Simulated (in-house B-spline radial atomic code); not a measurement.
# Fl³⁺: starting-point dependence of G0W0 and RPA, part 2 of 2

Aim: see how far the highest quasi-particle level and the RPA correlation energy of Fl³⁺ depend on the orbitals that they are built on.

An in-house B-spline radial atomic code; all electrons, non-relativistic, point nucleus. Records are in hartree. The steps go on from the part before.

## 16. The run with the BLYP start

The run's settings:

```ini
Z = 114
electrons = 111.0
configuration = [Rn] 5f14 6d10 7s1
hamiltonian = nr
method = b88,lyp
lmax = 9
spin_polarised = True
box_radius = 14.14
intervals = 56
```

Result record:

```text
status: converged
energies [hartree]:
  mean_field: -42696.36976
  exx_total: -42690.04524
  exchange: -611.4124269
  rpa: -10.081128
  rpa_summed: -9.7096986
  direct_second_order: -11.411803
  second_order_exchange: 2.6725064
  sosex: 2.5290565
rpa_by_multipole [hartree]: [-1.53618, -3.32805, -1.70925, -1.24715, -0.761115, -0.522867, -0.317063, -0.172483, -0.075091, -0.0284874, -0.00949446, -0.0021401, -0.000316649]
polarisability [bohr^3: independent particles, RPA]: [28.7507, 13.7756]
gap [hartree]: 0.2428263
levels [hartree]:
  - {"name": "7s up", "occ": 1, "e": -1.120669, "sx": -0.5398573, "vxc": -0.4564711, "sc": -0.07517242, "z": 0.9537249, "qp": -1.280362, "tail": -0.001134392}
  - {"name": "6d down", "occ": 1, "e": -1.734697, "sx": -1.366017, "vxc": -1.084122, "sc": 0.005643972, "z": 0.9182711, "qp": -2.015018, "tail": -0.0040704}
  - {"name": "6d up", "occ": 1, "e": -1.74234, "sx": -1.371646, "vxc": -1.086253, "sc": 0.006908414, "z": 0.9066445, "qp": -2.024824, "tail": -0.00399972}
  - {"name": "7s down", "occ": 0, "e": -1.096874, "sx": -0.1876902, "vxc": -0.430746, "sc": -0.1043876, "z": 0.9249969, "qp": -0.9593121, "tail": -0.001106583}
```

Run time: 10 s. Hardware: 1 thread, shared host.

G0W0 moves 7s↑ down by 4.35 eV, to -34.84 eV.

## 17. The run with the r2SCAN0 start

The settings differ from step 16 so:

```diff
@@ -4,3 +4,3 @@
 hamiltonian = nr
-method = b88,lyp
+method = r2scan0
 lmax = 9
```

Result record:

```text
status: converged
energies [hartree]:
  mean_field: -42696.26537
  exx_total: -42690.09009
  exchange: -611.521166
  rpa: -9.8551031
  rpa_summed: -9.4883629
  direct_second_order: -11.071368
  second_order_exchange: 2.5985556
  sosex: 2.4699348
rpa_by_multipole [hartree]: [-1.49701, -3.24717, -1.67085, -1.21924, -0.745854, -0.512803, -0.311753, -0.169751, -0.0740224, -0.0281067, -0.00937771, -0.00211587, -0.000313377]
polarisability [bohr^3: independent particles, RPA]: [22.8407, 11.9977]
gap [hartree]: 0.3181302
levels [hartree]:
  - {"name": "7s up", "occ": 1, "e": -1.150586, "sx": -0.536634, "vxc": -0.4868379, "sc": -0.07126585, "z": 0.9634033, "qp": -1.272736, "tail": -0.001088336}
  - {"name": "6d down", "occ": 1, "e": -1.838551, "sx": -1.377475, "vxc": -1.20412, "sc": -0.004108407, "z": 0.9438709, "qp": -2.020117, "tail": -0.004102463}
  - {"name": "6d up", "occ": 1, "e": -1.847989, "sx": -1.376658, "vxc": -1.20359, "sc": -0.006214384, "z": 0.8781236, "qp": -2.031055, "tail": -0.003783701}
  - {"name": "7s down", "occ": 0, "e": -1.013404, "sx": -0.1832808, "vxc": -0.3453543, "sc": -0.09247462, "z": 0.9488896, "qp": -0.944878, "tail": -0.00107239}
```

It took 10 s on 1 thread, shared host.

Highest level 7s↑: -31.31 eV in the start, -34.63 eV after G0W0, weight 0.96.

## 18. The run with the exchange-only LDA start

The settings differ from step 17 so:

```diff
@@ -4,3 +4,3 @@
 hamiltonian = nr
-method = r2scan0
+method = lda,
 lmax = 9
```

Result record:

```text
status: converged
energies [hartree]:
  mean_field: -42670.03742
  exx_total: -42690.0188
  exchange: -611.2231137
  rpa: -10.086359
  rpa_summed: -9.7151397
  direct_second_order: -11.420827
  second_order_exchange: 2.6738189
  sosex: 2.5298929
rpa_by_multipole [hartree]: [-1.54081, -3.32942, -1.70953, -1.24708, -0.760922, -0.522639, -0.316896, -0.172371, -0.075048, -0.0284696, -0.00948871, -0.00213845, -0.000316431]
polarisability [bohr^3: independent particles, RPA]: [29.1861, 13.9667]
gap [hartree]: 0.2407224
levels [hartree]:
  - {"name": "7s up", "occ": 1, "e": -1.097109, "sx": -0.5378582, "vxc": -0.4274348, "sc": -0.07346355, "z": 0.9539376, "qp": -1.282124, "tail": -0.001127736}
  - {"name": "6d down", "occ": 1, "e": -1.689065, "sx": -1.366868, "vxc": -1.030174, "sc": 0.01083846, "z": 0.907647, "qp": -2.018938, "tail": -0.004016949}
  - {"name": "6d up", "occ": 1, "e": -1.700285, "sx": -1.366459, "vxc": -1.0318, "sc": 0.01140572, "z": 0.8981386, "qp": -2.027479, "tail": -0.00394061}
  - {"name": "7s down", "occ": 0, "e": -1.045531, "sx": -0.1933003, "vxc": -0.3849613, "sc": -0.1023184, "z": 0.9340411, "qp": -0.9573346, "tail": -0.001146412}
```

Run time: 10 s. Hardware: 1 thread, shared host.

Highest level 7s↑: -29.85 eV in the start, -34.89 eV after G0W0, weight 0.95.

## 19. All runs in one table

```csv
start,level,mean field (eV),G0W0 (eV),weight,RPA (hartree),RPA+SOSEX (hartree),"α, direct RPA (bohr³)",time
Hartree-Fock,7s↑,-32.65,-34.35,0.974,-9.51027,-7.12477,10.27,11 s
LDA (VWN5),7s↑,-30.88,-34.83,0.954,-10.08807,-7.55805,13.43,11 s
PBE,7s↑,-30.45,-34.77,0.954,-10.07927,-7.55054,13.73,11 s
PBE0,7s↑,-31.18,-34.64,0.961,-9.92512,-7.43610,12.40,11 s
r2SCAN,7s↑,-30.51,-34.73,0.958,-9.97597,-7.47560,13.09,11 s
HSE06,7s↑,-30.84,-34.68,0.959,-9.93596,-7.44314,13.00,12 s
B3LYP,7s↑,-31.23,-34.73,0.959,-9.95738,-7.46036,12.66,11 s
SCAN,7s↑,-30.82,-34.75,0.957,-9.98271,-7.48079,12.97,11 s
TPSS,7s↑,-30.16,-34.74,0.954,-10.05640,-7.53368,13.67,11 s
BHandHLYP,7s↑,-31.94,-34.59,0.966,-9.78091,-7.32851,11.49,11 s
CAM-B3LYP,7s↑,-32.60,-34.66,0.967,-9.90243,-7.42183,11.02,11 s
LC-ωPBE,7s↑,-33.52,-34.54,0.971,-9.91944,-7.43668,9.879,12 s
ωB97X,7s↑,-33.02,-34.52,0.971,-9.88028,-7.40650,9.971,12 s
PBEsol,7s↑,-30.53,-34.78,0.954,-10.08293,-7.55362,13.51,10 s
BLYP,7s↑,-30.49,-34.84,0.954,-10.08113,-7.55207,13.78,10 s
r2SCAN0,7s↑,-31.31,-34.63,0.963,-9.85510,-7.38517,12.00,10 s
exchange-only LDA,7s↑,-29.85,-34.89,0.954,-10.08636,-7.55647,13.97,10 s
```

Times are single runs on a shared host.

## 20. What came out

This closing draws on all 2 parts.

```
                                       quantity                       value
highest level, mean field (range over the runs)         -33.52 to -29.85 eV
      highest level, G0W0 (range over the runs)         -34.89 to -34.35 eV
                         RPA correlation energy     -10.09 to -9.51 hartree
                                      RPA+SOSEX  -7.5580 to -7.1248 hartree
```

G0W0 turns a spread of 3.67 eV among the starts into one of 0.54 eV, 15 % of it. On the semilocal starts the correction is downwards, 3.9 to 5.0 eV, since their self-interaction lifts occupied levels. RPA gives the most correlation on LDA (VWN5) and the least on Hartree-Fock (5.7 % apart); over the runs it loosely follows the gap of the start, as smaller excitation energies give more correlation. For so heavy an element the non-relativistic levels are a model, not the real atom's.
